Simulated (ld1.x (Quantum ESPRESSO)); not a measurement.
# Pseudopotential generation for F: PAW, PBEsol

Aim: build the potential from the settings below, then test how well it stands in for the atom: other configurations, scattering, ghost states and the plane-wave cutoff that it needs.

The numbers are computed with ld1.x (Quantum ESPRESSO) 7.5 (PBEsol, scalar-relativistic, spin-unpolarised reference atom).

### Step 1. The design

Typed settings, in words:

| Quantity | Value |
| --- | --- |
| element | fluorine (F, Z = 9) |
| type | PAW |
| frozen core | [He] |
| valence charge | 7 |
| reference configuration | 2s2 2p5 |
| partial waves | 2s (bound): rcut 0.80, rcutus 0.85 bohr; 2s channel at -1.8 Ry: rcut 0.80, rcutus 0.85 bohr; 2p (bound): rcut 1.15, rcutus 1.25 bohr; 2p channel at -0.3 Ry: rcut 1.15, rcutus 1.25 bohr; 3d channel at -0.1 Ry: rcut 0.95, rcutus 1.30 bohr |
| local potential | all-electron potential smoothed inside 0.65 bohr (lloc = -1) |
| core correction | Bessel-smoothed model core, default radius (core density twice the valence density) |
| augmentation charge | PSQ, radius 0.75 bohr |

The outer shells as boxes (Hund's rule for the drawing; the calculation is spin-unpolarised):

```
[He] core
2s [↑↓]
2p [↑↓][↑↓][↑ ]
```

The nodes and maxima of the atom's own shells, from an earlier all-electron run, set the scale for the radii.

All-electron outer shells of the reference configuration (PBEsol, scalar-relativistic, ld1.x):

```
shell  level (eV)  outermost node (bohr)  outermost maximum (bohr)
   1s     -661.16                      –                      0.11
   2s      -29.72                   0.24                      0.76
   2p      -11.05                      –                      0.71
```

### Step 2. Generating the potential

Contents of F.in:

```
 &input
   title='F', zed=9., rel=1, dft='PBESOL', iswitch=3,
   config='[He] 2s2 2p5 3d-2',
   nld=3, rlderiv=1.40, eminld=-4.0, emaxld=5.0, deld=0.02
 /
 &inputp
   pseudotype=3, lpaw=.true., tm=.true., lloc=-1, rcloc=0.65,
   nlcc=.true., new_core_ps=.true.,
   which_augfun='PSQ', rmatch_augfun=0.75,
   file_pseudopw='F.UPF', file_wfcaegen='ae.wfc', file_wfcncgen='nc.wfc', file_beta='beta', file_chi='chi', file_wfcusgen='us.wfc'
 /
5
2S  1  0   2.00   0.00  0.80  0.85  0.0
2S  1  0   0.00  -1.80  0.80  0.85  0.0
2P  2  1   5.00   0.00  1.15  1.25  0.0
2P  2  1   0.00  -0.30  1.15  1.25  0.0
3D  3  2  -2.00  -0.10  0.95  1.30  0.0
 &test
   configts(1)='2s2 2p5'
 /
```

On the command line:

```
ld1.x < F.in > F.out
```

The output, F.out (without the banner and most projector matrices):

```text
     Program LD1 v.7.5

     !!!!!!!!!!!!!!!!!!! WARNING !!!!!!!!!!!!!!!!!!!!!!!
     Message from routine ld1_readin:
     US requires at least two energies per channel 3D
     !!!!!!!!!!!!!!!!!!!!!!!!!!!!!!!!!!!!!!!!!!!!!!!!!!!
     --------------------------- All-electron run ----------------------------

     F
     scalar relativistic calculation

     atomic number is  9.00
     dft =PBESOL   lsd =0 sic =0 latt =0  beta=0.20 tr2=1.0E-14
     Exchange-correlation= PBESOL
                           (   1   4  10   8   0   0   0)
     mesh =1105 r(mesh) =  99.76081 a.u. xmin = -7.00 dx = 0.01250
     1 Ry =  13.60569312 eV, c = 137.03599908

     n l     nl                  e(Ry)          e(Ha)          e(eV)
     1 0     1S 1( 2.00)       -48.5945       -24.2973      -661.1624
     2 0     2S 1( 2.00)        -2.1844        -1.0922       -29.7204
     2 1     2P 1( 5.00)        -0.8123        -0.4061       -11.0517

     final scf error:  6.2E-15 reached in  22 iterations

     Etot =    -198.896219 Ry,     -99.448109 Ha,   -2706.120914 eV

     Ekin =     198.653027 Ry,      99.326514 Ha,    2702.812130 eV
     Encl =    -476.966171 Ry,    -238.483086 Ha,   -6489.455358 eV
     Eh   =      99.223089 Ry,      49.611545 Ha,    1349.998903 eV
     Exc  =     -19.806164 Ry,      -9.903082 Ha,    -269.476588 eV

     normalization and overlap integrals

     s(1S/1S) =  1.000000  <r> =   0.1767  <r2> =    0.0421  r(max) =   0.1139
     s(2S/2S) =  1.000000  <r> =   1.0060  <r2> =    1.2343  r(max) =   0.7617
     s(2P/2P) =  1.000000  <r> =   1.1047  <r2> =    1.6352  r(max) =   0.7066

     ------------------------ End of All-electron run ------------------------

     --------------------- Generating PAW atomic setup --------------------

      Generating local potential from pseudized AE potential:
      Matching radius rcloc =   0.6500

      Local pseudo, rcloc= 0.656 Estimated cut-off energy=    56.01 Ry

      Computing core charge for nlcc:

       r > 0.28 : true rho core
      Core charge pseudized with two Bessel functions
      Integrated core pseudo-charge :   1.45
      Wfc-us  2S rcutus= 0.842  Estimated cut-off energy=    63.98 Ry
      Wfc-us  2S rcutus= 0.842  Estimated cut-off energy=    64.73 Ry
      Wfc-us  2P rcutus= 1.256  Estimated cut-off energy=    49.68 Ry
      Wfc-us  2P rcutus= 1.256  Estimated cut-off energy=    52.28 Ry
      Wfc-us  3D rcutus= 1.288  Estimated cut-off energy=    60.95 Ry

     Required augmentation: PSQ   radius:    0.750000

     Q pseudized with Bessel functions
     Expected ecutrho=     932.2652 due to l1=  2   l2=  2

     Estimated PAW energy =  -58.468200 Ryd

     The PAW screened D coefficients
     3.62303     2.82348     0.00000     0.00000     0.00000
     2.82348     2.20042     0.00000     0.00000     0.00000
     0.00000     0.00000    -0.67071    -0.40142     0.00000
     0.00000     0.00000    -0.40142    -0.23771     0.00000
     0.00000     0.00000     0.00000     0.00000    -0.00407

     The PAW descreened D coefficients (US)
     1.73278     1.34276     0.00000     0.00000     0.00000
     1.34276     1.04054     0.00000     0.00000     0.00000
     0.00000     0.00000     2.22182     1.48180     0.00000
     0.00000     0.00000     1.48180     0.98800     0.00000
     0.00000     0.00000     0.00000     0.00000    -0.00925

     ------------------- End of pseudopotential generation -------------------

     [... the all-electron block is printed once more ...]


     Computing logarithmic derivative in   1.39661
     Computing logarithmic derivative in   1.39661
     Computing the partial wave expansion
     R is outside the sphere for l=    0 j= 0.00
     R is outside the sphere for l=    0 j= 0.00
     R is outside the sphere for l=    1 j= 0.00
     R is outside the sphere for l=    1 j= 0.00
     R is outside the sphere for l=    2 j= 0.00

     ---------------------- Testing the pseudopotential ----------------------

     F
     scalar relativistic calculation

     atomic number is  9.00   valence charge is  7.00
     dft = SLA  PW   PSX  PSC   lsd =0 sic =0 latt =0  beta=0.20 tr2=1.0E-14
     mesh =1105 r(mesh) =  99.76081 xmin = -7.00 dx = 0.01250

     n l     nl             e AE (Ry)        e PS (Ry)    De AE-PS (Ry)
     1 0     2S   1( 2.00)       -2.18441       -2.18445        0.00004
     2 1     2P   1( 5.00)       -0.81228       -0.81229        0.00001

     eps = 8.2E-16  iter =  4

     Etot =    -198.896219 Ry,     -99.448109 Ha,   -2706.120914 eV
     Etotps =   -58.468299 Ry,     -29.234149 Ha,    -795.501732 eV

     Ekin =      50.294427 Ry,      25.147214 Ha,     684.290546 eV
     Encl =    -131.371420 Ry,     -65.685710 Ha,   -1787.399231 eV
     Ehrt =      42.414851 Ry,      21.207426 Ha,     577.083447 eV
     Ecxc =     -19.806157 Ry,      -9.903079 Ha,    -269.476495 eV
     (Ecc =      -5.482681 Ry,      -2.741341 Ha,     -74.595682 eV)

     ---------------------- End of pseudopotential test ----------------------
```

It took 1.9 s on 1 thread of Intel Xeon 6975P-C, shared host. This counts the later configuration tests of the new file too.

All-electron and pseudo partial waves u(r) = r·R(r), from the program's wave files:

| r (bohr) | 2s AE | 2s PS |
| --- | --- | --- |
| 0.065 | -0.4263 | 0.1533 |
| 0.130 | -0.4031 | 0.3023 |
| 0.195 | -0.1957 | 0.4431 |
| 0.260 | 0.0659 | 0.5721 |
| 0.325 | 0.3194 | 0.6868 |
| 0.390 | 0.5381 | 0.7851 |
| 0.455 | 0.7129 | 0.8663 |
| 0.520 | 0.8434 | 0.9300 |
| 0.585 | 0.9338 | 0.9767 |
| 0.650 | 0.9898 | 1.0072 |
| 0.715 | 1.0177 | 1.0226 |
| 0.780 | 1.0232 | 1.0237 |
| 0.845 | 1.0115 | 1.0115 |
| 0.910 | 0.9869 | 0.9869 |
| 0.975 | 0.9530 | 0.9530 |
| 1.040 | 0.9126 | 0.9126 |
| 1.105 | 0.8681 | 0.8681 |
| 1.170 | 0.8211 | 0.8211 |
| 1.235 | 0.7731 | 0.7731 |
| 1.300 | 0.7250 | 0.7250 |
| 1.365 | 0.6777 | 0.6777 |
| 1.430 | 0.6317 | 0.6317 |
| 1.495 | 0.5873 | 0.5873 |
| 1.560 | 0.5449 | 0.5449 |
| 1.625 | 0.5046 | 0.5046 |
| 1.690 | 0.4665 | 0.4665 |

### Step 3. Transferability test

Contents of F.test.in:

```
 &input
   title='F', zed=9., rel=1, dft='PBESOL', iswitch=2,
   config='[He] 2s2 2p5 3d-2'
 /
 &test
   file_pseudo='F.UPF', nconf=8,
   configts(1)='2s2 2p5',
   configts(2)='2s2 2p4',
   configts(3)='2s2 2p3',
   configts(4)='2s2 2p2',
   configts(5)='2s1 2p6',
   configts(6)='2s1 2p5',
   configts(7)='2s2 2p4.5',
   configts(8)='2s2 2p5.3'
 /
```

On the command line:

```
ld1.x < F.test.in > F.test.out
```

F.test.out, the pseudopotential blocks:

```text
     ---------------------- Testing the pseudopotential ----------------------

     F
     scalar relativistic calculation

     atomic number is  9.00   valence charge is  7.00
     dft =SLA  PW   PSX  PSC   lsd =0 sic =0 latt =0  beta=0.20 tr2=1.0E-14
     mesh =1105 r(mesh) =  99.76081 xmin = -7.00 dx = 0.01250

     n l     nl             e AE (Ry)        e PS (Ry)    De AE-PS (Ry)
     1 0     2S   1( 2.00)       -2.18441       -2.18445        0.00004
     2 1     2P   1( 5.00)       -0.81228       -0.81229        0.00001

     eps = 8.0E-16  iter =  4

     Etot =    -198.896219 Ry,     -99.448109 Ha,   -2706.120914 eV
     Etotps =   -58.468299 Ry,     -29.234149 Ha,    -795.501732 eV

     Ekin =      50.294427 Ry,      25.147214 Ha,     684.290546 eV
     Encl =    -131.371420 Ry,     -65.685710 Ha,   -1787.399231 eV
     Ehrt =      42.414851 Ry,      21.207426 Ha,     577.083447 eV
     Ecxc =     -19.806157 Ry,      -9.903079 Ha,    -269.476495 eV
     (Ecc =      -5.482681 Ry,      -2.741341 Ha,     -74.595682 eV)

     ---------------------- End of pseudopotential test ----------------------

     ---------------------- Testing the pseudopotential ----------------------

     F
     [...]
     n l     nl             e AE (Ry)        e PS (Ry)    De AE-PS (Ry)
     1 0     2S   1( 2.00)       -3.46782       -3.46777       -0.00005
     2 1     2P   1( 4.00)       -2.07413       -2.07401       -0.00012

     eps = 2.8E-15  iter =  7

     Etot =    -197.476466 Ry,     -98.738233 Ha,   -2686.804198 eV
     Etotps =   -57.048500 Ry,     -28.524250 Ha,    -776.184390 eV
     dEtot_ae =       1.419752 Ry
     dEtot_ps =       1.419798 Ry,   Delta E=      -0.000046 Ry

     [...]
     ---------------------- End of pseudopotential test ----------------------

     ---------------------- Testing the pseudopotential ----------------------

     F
     [...]
     n l     nl             e AE (Ry)        e PS (Ry)    De AE-PS (Ry)
     1 0     2S   1( 2.00)       -4.97983       -4.97972       -0.00011
     2 1     2P   1( 3.00)       -3.59242       -3.59203       -0.00038

     eps = 4.7E-15  iter =  7

     Etot =    -194.663071 Ry,     -97.331535 Ha,   -2648.526004 eV
     Etotps =   -54.235209 Ry,     -27.117604 Ha,    -737.907607 eV
     dEtot_ae =       4.233148 Ry
     dEtot_ps =       4.233090 Ry,   Delta E=       0.000058 Ry

     [...]
     ---------------------- End of pseudopotential test ----------------------

     ---------------------- Testing the pseudopotential ----------------------

     F
     [...]
     n l     nl             e AE (Ry)        e PS (Ry)    De AE-PS (Ry)
     1 0     2S   1( 2.00)       -6.68351       -6.68358        0.00007
     2 1     2P   1( 2.00)       -5.33500       -5.33413       -0.00087

     eps = 5.1E-15  iter =  6

     Etot =    -190.217225 Ry,     -95.108612 Ha,   -2588.037188 eV
     Etotps =   -49.789781 Ry,     -24.894890 Ha,    -677.424478 eV
     dEtot_ae =       8.678994 Ry
     dEtot_ps =       8.678518 Ry,   Delta E=       0.000476 Ry

     [...]
     ---------------------- End of pseudopotential test ----------------------

     ---------------------- Testing the pseudopotential ----------------------

     F
     [...]
     n l     nl             e AE (Ry)        e PS (Ry)    De AE-PS (Ry)
     1 0     2S   1( 1.00)       -2.22012       -2.22022        0.00010
     2 1     2P   1( 6.00)       -0.84401       -0.84403        0.00001

     eps = 2.2E-17  iter = 10

     Etot =    -197.522086 Ry,     -98.761043 Ha,   -2687.424894 eV
     Etotps =   -57.094106 Ry,     -28.547053 Ha,    -776.804883 eV
     dEtot_ae =       1.374132 Ry
     dEtot_ps =       1.374193 Ry,   Delta E=      -0.000061 Ry

     [...]
     ---------------------- End of pseudopotential test ----------------------

     ---------------------- Testing the pseudopotential ----------------------

     F
     [...]
     n l     nl             e AE (Ry)        e PS (Ry)    De AE-PS (Ry)
     1 0     2S   1( 1.00)       -3.48092       -3.48099        0.00006
     2 1     2P   1( 5.00)       -2.08348       -2.08344       -0.00004

     eps = 2.8E-15  iter =  7

     Etot =    -196.080875 Ry,     -98.040438 Ha,   -2667.816219 eV
     Etotps =   -55.652825 Ry,     -27.826412 Ha,    -757.195256 eV
     dEtot_ae =       2.815343 Ry
     dEtot_ps =       2.815474 Ry,   Delta E=      -0.000131 Ry

     [...]
     ---------------------- End of pseudopotential test ----------------------

     ---------------------- Testing the pseudopotential ----------------------

     F
     [...]
     n l     nl             e AE (Ry)        e PS (Ry)    De AE-PS (Ry)
     1 0     2S   1( 2.00)       -2.79410       -2.79410       -0.00000
     2 1     2P   1( 4.50)       -1.40819       -1.40814       -0.00004

     eps = 1.2E-15  iter =  7

     Etot =    -198.344238 Ry,     -99.172119 Ha,   -2698.610838 eV
     Etotps =   -57.916284 Ry,     -28.958142 Ha,    -787.991192 eV
     dEtot_ae =       0.551980 Ry
     dEtot_ps =       0.552014 Ry,   Delta E=      -0.000034 Ry

     [...]
     ---------------------- End of pseudopotential test ----------------------

     ---------------------- Testing the pseudopotential ----------------------

     F
     [...]
     n l     nl             e AE (Ry)        e PS (Ry)    De AE-PS (Ry)
     1 0     2S   1( 2.00)       -1.85443       -1.85449        0.00005
     2 1     2P   1( 5.30)       -0.49277       -0.49279        0.00002

     eps = 6.9E-15  iter = 10

     Etot =    -199.091187 Ry,     -99.545594 Ha,   -2708.773594 eV
     Etotps =   -58.663291 Ry,     -29.331646 Ha,    -798.154741 eV
     dEtot_ae =      -0.194968 Ry
     dEtot_ps =      -0.194993 Ry,   Delta E=       0.000024 Ry

     [...]
     ---------------------- End of pseudopotential test ----------------------
```

Energies count from the reference configuration 2s2 2p5; the error is all-electron less pseudo.

| valence configuration | charge | ΔE all-electron (eV) | error AE − PS (meV) |
| --- | --- | --- | --- |
| 2s2 2p4 | +1 | 19.317 | -0.6 |
| 2s2 2p3 | +2 | 57.595 | +0.8 |
| 2s2 2p2 | +3 | 118.084 | +6.5 |
| 2s1 2p6 | 0 | 18.696 | -0.8 |
| 2s1 2p5 | +1 | 38.305 | -1.8 |
| 2s2 2p4.5 | +0.5 | 7.510 | -0.5 |
| 2s2 2p5.3 | -0.3 | -2.653 | +0.3 |

### Step 4. Scattering by logarithmic derivatives

Taken from the files of the generation run. The phase is arctan(r·u′/u) with u = r·R, unwrapped, with energies in Ry. A pole is an energy at which the radial function vanishes at the test radius. The pseudo phase is shifted by a multiple of π to meet the all-electron one at the reference energy. Levels narrower than the energy grid can be missing from the poles. Left out: d, where the overlap operator is not positive , so their phases aren't trusted. The last column is the largest difference on the grid between −1 and +1 Ry.

| channel | radius (bohr) | reference (Ry) | poles AE | poles PS | window around the reference with phases within 0.05 rad (Ry) | largest difference near zero (rad) |
| --- | --- | --- | --- | --- | --- | --- |
| s | 1.40 | -2.18 | -0.29 | -0.30 | the whole range | 0.001 |
| p | 1.40 | -0.81 | 0.88 | 0.88 | the whole range | 0.000 |

Phases (rad) along the scan:

| E (Ry) | s AE | s PS | p AE | p PS |
| --- | --- | --- | --- | --- |
| -4.00 | 0.847 | 0.847 | 1.145 | 1.145 |
| -3.52 | 0.596 | 0.595 | 1.097 | 1.097 |
| -3.04 | 0.103 | 0.103 | 1.028 | 1.028 |
| -2.56 | -0.589 | -0.589 | 0.920 | 0.920 |
| -2.08 | -1.062 | -1.062 | 0.731 | 0.731 |
| -1.60 | -1.304 | -1.304 | 0.348 | 0.348 |
| -1.12 | -1.439 | -1.439 | -0.353 | -0.353 |
| -0.64 | -1.525 | -1.525 | -0.977 | -0.977 |
| -0.16 | -1.586 | -1.586 | -1.293 | -1.293 |
| 0.32 | -1.633 | -1.633 | -1.457 | -1.457 |
| 0.80 | -1.672 | -1.672 | -1.558 | -1.558 |
| 1.28 | -1.706 | -1.706 | -1.628 | -1.628 |
| 1.76 | -1.737 | -1.738 | -1.683 | -1.683 |
| 2.24 | -1.768 | -1.769 | -1.730 | -1.731 |
| 2.72 | -1.798 | -1.800 | -1.774 | -1.774 |
| 3.20 | -1.830 | -1.832 | -1.817 | -1.817 |
| 3.68 | -1.865 | -1.867 | -1.861 | -1.863 |
| 4.16 | -1.904 | -1.907 | -1.911 | -1.913 |
| 4.64 | -1.949 | -1.953 | -1.969 | -1.972 |

### Step 5. Plane-wave convergence, by spherical Bessel functions

This step uses the generator's waves and projectors in a separate script. Basis: spherical Bessel functions vanishing at 20 bohr, q² up to the cutoff; potential fixed at the reference.

No cutoffs are read. The overlap operator is not positive in d (lowest eigenvalue -6.114), so the test is not defined there. The ghost test is not conclusive.

### Step 6. Results

| quantity | value |
| --- | --- |
| cutoffs | not determined |
| bound ghosts | not determined |
| largest test error (AE − PS) | +6.5 meV, for 2s2 2p2 |
| largest phase difference near zero energy, channels read | 0.001 rad |
| lowest eigenvalue of the overlap (Bessel basis) | -6.114 (d) |
| density cutoff estimated by the generator | 932 Ry |

**Reading.** The overlap operator is not positive definite in d, so a plane-wave run would break down once the basis is large enough. By total energies transferability is good: the largest error is 6.5 meV on 118.1 eV, for 2s2 2p2. No cutoffs are read. Ghosts could not be judged. Near zero energy the phases of the channels with partial waves that could be evaluated agree within 0.001 rad. These are tests on the free atom; a crystal test is still owed.
